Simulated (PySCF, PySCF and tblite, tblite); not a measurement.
# C₅H₉F₂O+: a scan of pyramidal angle, part 3 of 4

PySCF and tblite. Atoms count from 0.

## (14) Couplings, coordinate held at -36.9: B3LYP/pcJ-1+6-31G*

Job settings and geometry (Å):

```
{"job": {"kind": "j", "xc": "B3LYP", "basis": {"default": "6-31G*", "H": "pcJ-1", "F": "pcJ-1"}, "nuclei": ["H", "F"], "every": 2, "pop": false}, "charge": 1, "multiplicity": 1}
C      2.211316     0.565014    -0.551685
C      1.275372    -0.364573    -0.575128
F      0.974106    -1.055039    -1.691683
C      0.462614    -0.857056     0.594649
F      1.031931    -0.510812     1.755192
O     -0.926960    -0.317304     0.698692
C     -1.651335    -0.671668    -0.513227
C     -0.860884     1.135982     0.770604
H      2.451841     1.094132     0.353024
H      2.779917     0.790995    -1.437622
H      0.352505    -1.953512     0.568898
H     -1.233683    -0.198535    -1.400924
H     -2.684675    -0.350630    -0.378455
H     -1.638689    -1.756005    -0.628480
H     -0.422988     1.565777    -0.129941
H     -1.878482     1.501848     0.906316
H     -0.273418     1.408744     1.648189
```

The log of the run:

```text
coarse grid: 14272 points
cycle   1  E = -470.4236195639  dE =  1.310e+00  |g| = 8.022e-01  |ddm| = 3.396e+00
cycle   2  E = -470.2081700641  dE =  2.154e-01  |g| = 1.353e+00  |ddm| = 1.493e+00
cycle   3  E = -470.5433186350  dE = -3.351e-01  |g| = 1.082e-01  |ddm| = 9.761e-01
cycle   4  E = -470.5446820245  dE = -1.363e-03  |g| = 7.458e-02  |ddm| = 1.286e-01
cycle   5  E = -470.5456545471  dE = -9.725e-04  |g| = 1.532e-02  |ddm| = 5.526e-02
cycle   6  E = -470.5456931489  dE = -3.860e-05  |g| = 5.099e-03  |ddm| = 1.380e-02
cycle   7  E = -470.5456990957  dE = -5.947e-06  |g| = 7.152e-04  |ddm| = 4.629e-03
final grid: 138808 points
cycle   8  E = -470.5175699505  dE = -1.243e-04  |g| = 9.227e-03  |ddm| = 3.588e-02
cycle   9  E = -470.5175518146  dE =  1.814e-05  |g| = 1.384e-02  |ddm| = 1.456e-02
cycle  10  E = -470.5175872603  dE = -3.545e-05  |g| = 1.651e-03  |ddm| = 8.779e-03
cycle  11  E = -470.5175877851  dE = -5.248e-07  |g| = 4.433e-04  |ddm| = 1.490e-03
cycle  12  E = -470.5175878157  dE = -3.067e-08  |g| = 2.377e-04  |ddm| = 4.776e-04
cycle  13  E = -470.5175878259  dE = -1.018e-08  |g| = 3.758e-05  |ddm| = 1.694e-04
cycle  14  E = -470.5175878262  dE = -3.064e-10  |g| = 1.317e-05  |ddm| = 3.946e-05
converged SCF energy = -470.5175878262

Indirect spin-spin couplings (Hz)
  i      j    bonds     total        FC       PSO       DSO        SD
  2 F    4 F    3    -26.348   -21.881   -20.015    -1.359    16.907
  2 F    8 H    3     40.539    44.911    -3.266    -2.192     1.085
  2 F    9 H    3     14.482    19.466    -3.966    -0.182    -0.837
  2 F   10 H    3      1.681     0.965     0.843     0.612    -0.738
  2 F   11 H    5      7.531     7.502    -1.633     1.902    -0.240
  2 F   12 H    5      7.767     7.887     0.858    -0.991     0.013
  2 F   13 H    5      0.970     0.982    -0.866     0.773     0.080
  2 F   14 H    5      0.287    -0.081     0.554     0.228    -0.414
  2 F   15 H    5     -0.205     0.048     1.001    -1.095    -0.159
  2 F   16 H    5     -0.357     0.012     0.809    -1.166    -0.011
  4 F    8 H    4      5.386     5.269    -1.252     1.290     0.079
  4 F    9 H    4      4.552     4.300     1.289    -1.319     0.281
  4 F   10 H    2     44.582    46.773     1.834    -0.710    -3.314
  4 F   11 H    4     -1.463    -0.532     0.558    -1.403    -0.085
  4 F   12 H    4      5.377     5.740     1.187    -1.594     0.045
  4 F   13 H    4      0.403     1.039     0.528    -1.185     0.021
  4 F   14 H    4     -0.420    -0.669     1.214    -0.521    -0.444
  4 F   15 H    4      4.705     4.754     1.339    -1.315    -0.072
  4 F   16 H    4      4.414     4.068    -1.223     1.762    -0.194
  8 H    9 H    2     -8.684    -7.876     2.540    -3.348         -
  8 H   10 H    4     -1.116    -0.611     1.095    -1.600         -
  8 H   11 H    6     -0.244     0.005     0.405    -0.653         -
  8 H   12 H    6     -0.332     0.019     0.786    -1.137         -
  8 H   13 H    6     -0.375     0.014     0.863    -1.251         -
  8 H   14 H    6      0.502     0.200    -0.818     1.121         -
  8 H   16 H    6      0.462     0.064    -1.041     1.439         -
  9 H   10 H    4      0.212     0.750     1.162    -1.700         -
  9 H   12 H    6     -0.348    -0.010     0.769    -1.106         -
  9 H   13 H    6     -0.295     0.014     0.781    -1.090         -
  9 H   15 H    6     -0.208     0.147     0.766    -1.121         -
  9 H   16 H    6     -0.260     0.034     0.526    -0.820         -
 10 H   12 H    4     -0.647    -0.180     0.971    -1.438         -
 10 H   13 H    4      0.449    -0.255    -1.650     2.355         -
 10 H   14 H    4     -1.031    -0.428     1.248    -1.852         -
 10 H   15 H    4      0.901     1.514     1.446    -2.059         -
 10 H   16 H    4     -0.783    -0.192     1.351    -1.942         -
 11 H   12 H    2    -13.219   -12.685     1.668    -2.202         -
 11 H   13 H    2    -12.571   -12.045     1.524    -2.051         -
 11 H   14 H    4      0.345    -0.319    -1.649     2.313         -
 11 H   15 H    4      0.173     0.322     0.261    -0.410         -
 11 H   16 H    4     -0.487     0.069     1.083    -1.640         -
 12 H   13 H    2    -16.821   -16.257     1.732    -2.295         -
 12 H   14 H    4      0.166     0.354     0.357    -0.546         -
 12 H   15 H    4      0.284    -0.188    -1.118     1.590         -
 12 H   16 H    4     -0.320     0.252     1.144    -1.716         -
 13 H   14 H    4     -0.498     0.057     1.110    -1.666         -
 13 H   15 H    4     -0.332     0.250     1.188    -1.770         -
 13 H   16 H    4      3.838     4.480     1.492    -2.134         -
 14 H   15 H    2    -12.788   -12.229     1.705    -2.264         -
 14 H   16 H    2    -12.118   -11.596     1.506    -2.028         -
 15 H   16 H    2    -16.902   -16.364     1.649    -2.186         -
```

It took 51 s on 1 thread of Arm Neoverse V1, shared host.

In short: HOMO -12.40 eV, LUMO -5.67 eV.

## (15) Couplings, coordinate held at 0.3: B3LYP/pcJ-1+6-31G*

Job settings and geometry (Å):

```
{"job": {"kind": "j", "xc": "B3LYP", "basis": {"default": "6-31G*", "H": "pcJ-1", "F": "pcJ-1"}, "nuclei": ["H", "F"], "every": 2, "pop": false}, "charge": 1, "multiplicity": 1}
C      2.685286     0.471788    -0.066293
C      1.553725    -0.025430    -0.519066
F      1.163075     0.077055    -1.804683
C      0.506392    -0.792905     0.258503
F      0.787406    -0.807941     1.576205
O     -0.788279    -0.181786     0.112116
C     -2.004146    -0.939031    -0.090860
C     -0.912203     1.261775     0.177784
H      2.960394     0.369828     0.968075
H      3.367695     0.976086    -0.728574
H      0.421361    -1.834018    -0.089908
H     -2.564065    -0.483413    -0.909264
H     -2.597436    -0.938457     0.826808
H     -1.751733    -1.963396    -0.359146
H     -0.867456     1.687130    -0.827224
H     -1.865270     1.500659     0.648675
H     -0.105180     1.657456     0.793690
```

The log of the run:

```text
coarse grid: 14272 points
cycle   1  E = -470.4361021355  dE =  1.310e+00  |g| = 7.857e-01  |ddm| = 3.406e+00
cycle   2  E = -470.2346346034  dE =  2.015e-01  |g| = 1.319e+00  |ddm| = 1.491e+00
cycle   3  E = -470.5509826083  dE = -3.163e-01  |g| = 1.141e-01  |ddm| = 9.639e-01
cycle   4  E = -470.5525581471  dE = -1.576e-03  |g| = 7.373e-02  |ddm| = 1.301e-01
cycle   5  E = -470.5534911227  dE = -9.330e-04  |g| = 1.449e-02  |ddm| = 5.380e-02
cycle   6  E = -470.5535276058  dE = -3.648e-05  |g| = 4.845e-03  |ddm| = 1.390e-02
cycle   7  E = -470.5535329796  dE = -5.374e-06  |g| = 8.378e-04  |ddm| = 4.360e-03
final grid: 138808 points
cycle   8  E = -470.5242670887  dE = -1.108e-04  |g| = 9.060e-03  |ddm| = 2.610e-02
cycle   9  E = -470.5242546484  dE =  1.244e-05  |g| = 1.273e-02  |ddm| = 1.360e-02
cycle  10  E = -470.5242832595  dE = -2.861e-05  |g| = 1.466e-03  |ddm| = 7.940e-03
cycle  11  E = -470.5242836457  dE = -3.862e-07  |g| = 3.119e-04  |ddm| = 1.199e-03
cycle  12  E = -470.5242836572  dE = -1.148e-08  |g| = 2.136e-04  |ddm| = 3.695e-04
cycle  13  E = -470.5242836664  dE = -9.183e-09  |g| = 3.062e-05  |ddm| = 1.670e-04
cycle  14  E = -470.5242836666  dE = -2.045e-10  |g| = 9.139e-06  |ddm| = 2.921e-05
converged SCF energy = -470.5242836666

Indirect spin-spin couplings (Hz)
  i      j    bonds     total        FC       PSO       DSO        SD
  2 F    4 F    3    -33.283   -25.375   -24.409    -1.461    17.961
  2 F    8 H    3     41.718    46.099    -3.236    -2.211     1.066
  2 F    9 H    3     15.286    20.199    -3.918    -0.224    -0.771
  2 F   10 H    3     -3.156    -4.151     1.434     0.085    -0.523
  2 F   12 H    5     -0.252    -0.022     0.960    -1.170    -0.020
  2 F   14 H    5      1.859     1.559    -0.747     1.234    -0.188
  2 F   15 H    5      0.474     0.637     1.109    -1.148    -0.124
  4 F    8 H    4      5.394     5.258    -1.186     1.301     0.022
  4 F    9 H    4      3.809     3.926     1.374    -1.344    -0.148
  4 F   10 H    2     52.749    55.909     1.124    -0.716    -3.568
  4 F   11 H    4      3.566     3.748     1.391    -1.628     0.054
  4 F   12 H    4      0.857     0.542     0.708    -0.228    -0.164
  4 F   13 H    4      0.571    -0.008     1.346    -0.479    -0.289
  4 F   14 H    4      1.202     1.064     1.771    -1.411    -0.222
  4 F   15 H    4      1.639     1.391     1.154    -0.784    -0.122
  4 F   16 H    4      1.017     0.175     0.196     0.961    -0.316
  8 H    9 H    2     -8.997    -8.177     2.608    -3.428         -
  8 H   10 H    4     -1.979    -1.621     0.726    -1.084         -
  8 H   11 H    6     -0.324     0.004     0.777    -1.105         -
  8 H   12 H    6     -0.243    -0.004     0.628    -0.866         -
  8 H   13 H    6     -0.239     0.020     0.655    -0.914         -
  8 H   14 H    6     -0.290    -0.017     0.521    -0.795         -
  8 H   15 H    6     -0.283    -0.006     0.613    -0.891         -
  8 H   16 H    6      0.167    -0.043    -0.641     0.850         -
  9 H   10 H    4     -1.916    -1.388     1.062    -1.590         -
  9 H   11 H    6     -0.264     0.009     0.657    -0.930         -
  9 H   12 H    6     -0.270     0.062     0.789    -1.121         -
  9 H   13 H    6     -0.238     0.059     0.707    -1.004         -
  9 H   15 H    6     -0.353    -0.006     0.764    -1.111         -
 10 H   11 H    4     -0.304     0.015     0.638    -0.957         -
 10 H   12 H    4     -0.411    -0.138     0.521    -0.794         -
 10 H   13 H    4      0.341    -0.531    -2.013     2.886         -
 10 H   14 H    4     -0.883    -0.395     1.096    -1.585         -
 10 H   15 H    4      0.739     1.334     1.431    -2.026         -
 10 H   16 H    4     -0.892    -0.261     1.364    -1.995         -
 11 H   12 H    2    -10.741   -10.083     1.958    -2.616         -
 11 H   13 H    2    -16.279   -15.638     1.799    -2.440         -
 11 H   14 H    4      0.364     0.166    -0.563     0.762         -
 11 H   15 H    4      0.891     0.691    -0.438     0.637         -
 11 H   16 H    4     -0.679    -0.089     1.247    -1.837         -
 12 H   13 H    2    -14.430   -13.791     1.846    -2.485         -
 12 H   14 H    4     -0.158     0.339     1.032    -1.529         -
 12 H   15 H    4      0.222    -0.123    -0.823     1.168         -
 12 H   16 H    4     -0.455    -0.055     0.806    -1.206         -
 13 H   14 H    4     -0.798    -0.304     1.038    -1.532         -
 13 H   16 H    4      2.124     2.737     1.444    -2.057         -
 14 H   15 H    2    -11.964   -11.349     1.805    -2.421         -
 14 H   16 H    2    -12.670   -12.113     1.622    -2.179         -
 15 H   16 H    2    -16.920   -16.351     1.629    -2.197         -
```

Wall time 52 s (1 thread of Arm Neoverse V1, shared host).

This run: HOMO -12.07 eV, LUMO -5.25 eV.

## (16) Couplings, coordinate held at 37.2: B3LYP/pcJ-1+6-31G*

Job settings and geometry (Å):

```
{"job": {"kind": "j", "xc": "B3LYP", "basis": {"default": "6-31G*", "H": "pcJ-1", "F": "pcJ-1"}, "nuclei": ["H", "F"], "every": 2, "pop": false}, "charge": 1, "multiplicity": 1}
C      2.641772     0.472394     0.222944
C      1.654206    -0.039006    -0.482130
F      1.623341    -0.028095    -1.825361
C      0.426092    -0.749666     0.046054
F      0.343073    -0.686720     1.382525
O     -0.792290    -0.148122    -0.522423
C     -1.940696    -0.910470    -0.045794
C     -0.924340     1.213126    -0.010609
H      2.633570     0.442362     1.297324
H      3.489528     0.917251    -0.268221
H      0.424644    -1.806574    -0.265805
H     -2.838995    -0.445822    -0.451443
H     -1.986463    -0.927585     1.043361
H     -1.868423    -1.925954    -0.436954
H     -1.820758     1.645071    -0.454003
H     -0.997495     1.226137     1.076852
H     -0.059946     1.791863    -0.337575
```

The log of the run:

```text
coarse grid: 14272 points
cycle   1  E = -470.4301655862  dE =  1.320e+00  |g| = 7.941e-01  |ddm| = 3.409e+00
cycle   2  E = -470.2310866885  dE =  1.991e-01  |g| = 1.311e+00  |ddm| = 1.475e+00
cycle   3  E = -470.5476432928  dE = -3.166e-01  |g| = 1.207e-01  |ddm| = 9.573e-01
cycle   4  E = -470.5495094492  dE = -1.866e-03  |g| = 7.766e-02  |ddm| = 1.411e-01
cycle   5  E = -470.5505771527  dE = -1.068e-03  |g| = 1.577e-02  |ddm| = 5.705e-02
cycle   6  E = -470.5506183028  dE = -4.115e-05  |g| = 5.126e-03  |ddm| = 1.410e-02
cycle   7  E = -470.5506242436  dE = -5.941e-06  |g| = 5.844e-04  |ddm| = 4.636e-03
final grid: 138808 points
cycle   8  E = -470.5207541355  dE = -1.159e-04  |g| = 8.186e-03  |ddm| = 3.090e-02
cycle   9  E = -470.5207423024  dE =  1.183e-05  |g| = 1.168e-02  |ddm| = 1.276e-02
cycle  10  E = -470.5207681279  dE = -2.583e-05  |g| = 1.677e-03  |ddm| = 7.510e-03
cycle  11  E = -470.5207686609  dE = -5.330e-07  |g| = 4.110e-04  |ddm| = 1.503e-03
cycle  12  E = -470.5207686854  dE = -2.445e-08  |g| = 2.367e-04  |ddm| = 4.321e-04
cycle  13  E = -470.5207686953  dE = -9.911e-09  |g| = 3.338e-05  |ddm| = 1.628e-04
cycle  14  E = -470.5207686955  dE = -2.417e-10  |g| = 1.026e-05  |ddm| = 3.309e-05
converged SCF energy = -470.5207686955

Indirect spin-spin couplings (Hz)
  i      j    bonds     total        FC       PSO       DSO        SD
  2 F    4 F    3    -31.445   -23.715   -23.431    -1.444    17.144
  2 F    8 H    3     39.254    43.775    -3.367    -2.231     1.076
  2 F    9 H    3     14.464    19.456    -3.989    -0.247    -0.757
  2 F   10 H    3     -2.886    -3.891     1.468     0.127    -0.590
  2 F   11 H    5     -0.367    -0.232     0.727    -0.840    -0.022
  2 F   12 H    5      0.230     0.381     1.100    -1.227    -0.024
  2 F   16 H    5      0.994     0.417     0.482     0.893    -0.797
  4 F    8 H    4      5.930     5.780    -1.209     1.361    -0.002
  4 F    9 H    4      4.574     4.682     1.309    -1.312    -0.105
  4 F   10 H    2     55.554    57.961     1.654    -0.684    -3.377
  4 F   11 H    4      2.049     2.287     1.306    -1.428    -0.116
  4 F   12 H    4      2.334     1.522    -0.609     1.671    -0.250
  4 F   14 H    4      3.297     3.557     1.306    -1.456    -0.110
  4 F   15 H    4      2.601     1.889    -0.800     1.743    -0.231
  8 H    9 H    2     -8.936    -8.116     2.603    -3.423         -
  8 H   10 H    4     -1.918    -1.564     0.723    -1.077         -
  8 H   11 H    6     -0.268     0.041     0.774    -1.084         -
  8 H   13 H    6     -0.247     0.015     0.705    -0.967         -
  8 H   14 H    6     -0.293     0.033     0.713    -1.039         -
  9 H   10 H    4     -1.866    -1.346     1.053    -1.573         -
  9 H   12 H    6     -0.341    -0.010     0.799    -1.130         -
  9 H   13 H    6     -0.268     0.053     0.761    -1.082         -
  9 H   14 H    6     -0.306     0.014     0.707    -1.027         -
  9 H   15 H    6     -0.263     0.019     0.546    -0.828         -
 10 H   11 H    4     -0.415     0.102     1.074    -1.591         -
 10 H   13 H    4      0.379    -0.312    -1.636     2.327         -
 10 H   14 H    4      1.040     1.667     1.487    -2.115         -
 10 H   15 H    4     -1.051    -0.462     1.377    -1.965         -
 10 H   16 H    4     -0.704    -0.093     1.300    -1.911         -
 11 H   12 H    2    -12.932   -12.337     1.753    -2.348         -
 11 H   13 H    2    -16.689   -16.095     1.785    -2.379         -
 11 H   14 H    4      0.447    -0.099    -1.254     1.801         -
 12 H   13 H    2    -12.339   -11.747     1.695    -2.287         -
 12 H   15 H    4      0.276    -0.270    -1.457     2.003         -
 12 H   16 H    4     -0.675    -0.103     1.162    -1.734         -
 13 H   15 H    4     -0.644    -0.039     1.215    -1.819         -
 13 H   16 H    4      4.042     4.677     1.496    -2.131         -
 14 H   15 H    2    -12.558   -11.985     1.700    -2.272         -
 14 H   16 H    2    -16.728   -16.206     1.627    -2.149         -
 15 H   16 H    2    -12.637   -12.124     1.483    -1.996         -
```

It took 53 s on 1 thread of Arm Neoverse V1, shared host.

Key values: HOMO -12.08 eV, LUMO -5.21 eV.

## (17) Couplings, coordinate held at -22.9: B3LYP/pcJ-1+6-31G*

Job settings and geometry (Å):

```
{"job": {"kind": "j", "xc": "B3LYP", "basis": {"default": "6-31G*", "H": "pcJ-1", "F": "pcJ-1"}, "nuclei": ["H", "F"], "every": 2, "pop": false}, "charge": 1, "multiplicity": 1}
C      2.566974     0.442693    -0.372177
C      1.393438    -0.123126    -0.556505
F      0.803808    -0.213711    -1.769098
C      0.506959    -0.767358     0.485318
F      0.958480    -0.530751     1.723155
O     -0.858379    -0.233355     0.486352
C     -1.815213    -0.864295    -0.396461
C     -0.957390     1.209583     0.570634
H      3.008892     0.501796     0.605863
H      3.118237     0.843271    -1.204903
H      0.414617    -1.855651     0.343158
H     -1.602398    -0.653691    -1.447040
H     -2.800137    -0.479793    -0.133560
H     -1.794342    -1.938670    -0.216270
H     -0.771537     1.684786    -0.395106
H     -1.962337     1.446286     0.917689
H     -0.235904     1.555060     1.310820
```

The log of the run:

```text
coarse grid: 14272 points
cycle   1  E = -470.4368060892  dE =  1.305e+00  |g| = 7.906e-01  |ddm| = 3.404e+00
cycle   2  E = -470.2291607488  dE =  2.076e-01  |g| = 1.327e+00  |ddm| = 1.495e+00
cycle   3  E = -470.5537032331  dE = -3.245e-01  |g| = 1.106e-01  |ddm| = 9.705e-01
cycle   4  E = -470.5551943455  dE = -1.491e-03  |g| = 7.222e-02  |ddm| = 1.262e-01
cycle   5  E = -470.5560849289  dE = -8.906e-04  |g| = 1.503e-02  |ddm| = 5.333e-02
cycle   6  E = -470.5561230606  dE = -3.813e-05  |g| = 4.944e-03  |ddm| = 1.397e-02
cycle   7  E = -470.5561286523  dE = -5.592e-06  |g| = 6.912e-04  |ddm| = 4.417e-03
final grid: 138808 points
cycle   8  E = -470.5267341445  dE = -1.132e-04  |g| = 8.978e-03  |ddm| = 2.829e-02
cycle   9  E = -470.5267221768  dE =  1.197e-05  |g| = 1.248e-02  |ddm| = 1.355e-02
cycle  10  E = -470.5267505645  dE = -2.839e-05  |g| = 1.508e-03  |ddm| = 7.775e-03
cycle  11  E = -470.5267509644  dE = -3.998e-07  |g| = 3.053e-04  |ddm| = 1.198e-03
cycle  12  E = -470.5267509755  dE = -1.114e-08  |g| = 2.056e-04  |ddm| = 3.538e-04
cycle  13  E = -470.5267509835  dE = -7.958e-09  |g| = 3.336e-05  |ddm| = 1.587e-04
cycle  14  E = -470.5267509837  dE = -2.491e-10  |g| = 9.390e-06  |ddm| = 3.233e-05
converged SCF energy = -470.5267509837

Indirect spin-spin couplings (Hz)
  i      j    bonds     total        FC       PSO       DSO        SD
  2 F    4 F    3    -31.941   -22.834   -25.929    -1.444    18.267
  2 F    8 H    3     44.969    49.252    -3.176    -2.187     1.080
  2 F    9 H    3     17.812    22.623    -3.871    -0.180    -0.759
  2 F   10 H    3     -3.869    -4.874     1.470     0.026    -0.492
  2 F   11 H    5      4.007     3.755    -2.240     1.973     0.519
  2 F   12 H    5      2.417     2.618     0.618    -0.864     0.045
  2 F   13 H    5     -0.514    -0.524     0.148    -0.166     0.027
  2 F   14 H    5      1.747     1.362    -0.445     1.207    -0.376
  4 F    8 H    4      5.592     5.351    -1.084     1.289     0.035
  4 F    9 H    4      4.088     4.189     1.393    -1.346    -0.148
  4 F   10 H    2     46.572    49.309     1.428    -0.753    -3.413
  4 F   11 H    4      0.227     1.150     0.703    -1.544    -0.083
  4 F   12 H    4      1.458     1.682     1.117    -1.391     0.051
  4 F   13 H    4      1.520     1.512     1.008    -0.793    -0.207
  4 F   15 H    4      2.203     2.204     1.150    -1.034    -0.117
  4 F   16 H    4      2.076     1.463    -0.766     1.571    -0.192
  8 H    9 H    2     -9.342    -8.517     2.603    -3.428         -
  8 H   10 H    4     -1.934    -1.588     0.696    -1.042         -
  8 H   11 H    6     -0.368    -0.024     0.750    -1.093         -
  8 H   12 H    6     -0.410    -0.062     0.821    -1.169         -
  8 H   13 H    6     -0.311    -0.007     0.723    -1.026         -
  8 H   14 H    6     -0.211    -0.045     0.246    -0.412         -
  8 H   15 H    6     -0.305     0.007     0.698    -1.010         -
  8 H   16 H    6      0.175    -0.014    -0.553     0.742         -
  9 H   10 H    4     -1.704    -1.173     1.056    -1.587         -
  9 H   11 H    6     -0.199    -0.017     0.555    -0.737         -
  9 H   12 H    6     -0.372    -0.043     0.787    -1.116         -
  9 H   13 H    6     -0.322    -0.009     0.762    -1.075         -
  9 H   15 H    6     -0.329     0.023     0.778    -1.130         -
  9 H   16 H    6     -0.214    -0.024     0.286    -0.476         -
 10 H   12 H    4     -0.483    -0.007     0.990    -1.466         -
 10 H   13 H    4      0.377    -0.379    -1.759     2.515         -
 10 H   14 H    4     -1.011    -0.450     1.237    -1.798         -
 10 H   15 H    4      0.623     1.212     1.415    -2.004         -
 10 H   16 H    4     -0.756    -0.145     1.395    -2.006         -
 11 H   12 H    2    -12.968   -12.379     1.774    -2.363         -
 11 H   13 H    2    -12.312   -11.717     1.731    -2.326         -
 11 H   14 H    4      0.424     0.127    -0.863     1.160         -
 11 H   16 H    4     -0.979    -0.399     1.187    -1.767         -
 12 H   13 H    2    -16.728   -16.099     1.794    -2.424         -
 12 H   14 H    4      0.280     0.409     0.220    -0.349         -
 12 H   15 H    4      0.304    -0.255    -1.265     1.824         -
 13 H   14 H    4     -0.998    -0.391     1.256    -1.863         -
 13 H   15 H    4     -0.267     0.238     1.044    -1.549         -
 13 H   16 H    4      2.161     2.767     1.418    -2.024         -
 14 H   15 H    2    -12.172   -11.582     1.762    -2.353         -
 14 H   16 H    2    -12.459   -11.903     1.576    -2.132         -
 15 H   16 H    2    -16.799   -16.229     1.657    -2.227         -
```

It took 54 s on 1 thread of Arm Neoverse V1, shared host.

Key values: HOMO -12.18 eV, LUMO -5.21 eV.

[end of part 3 of 4]
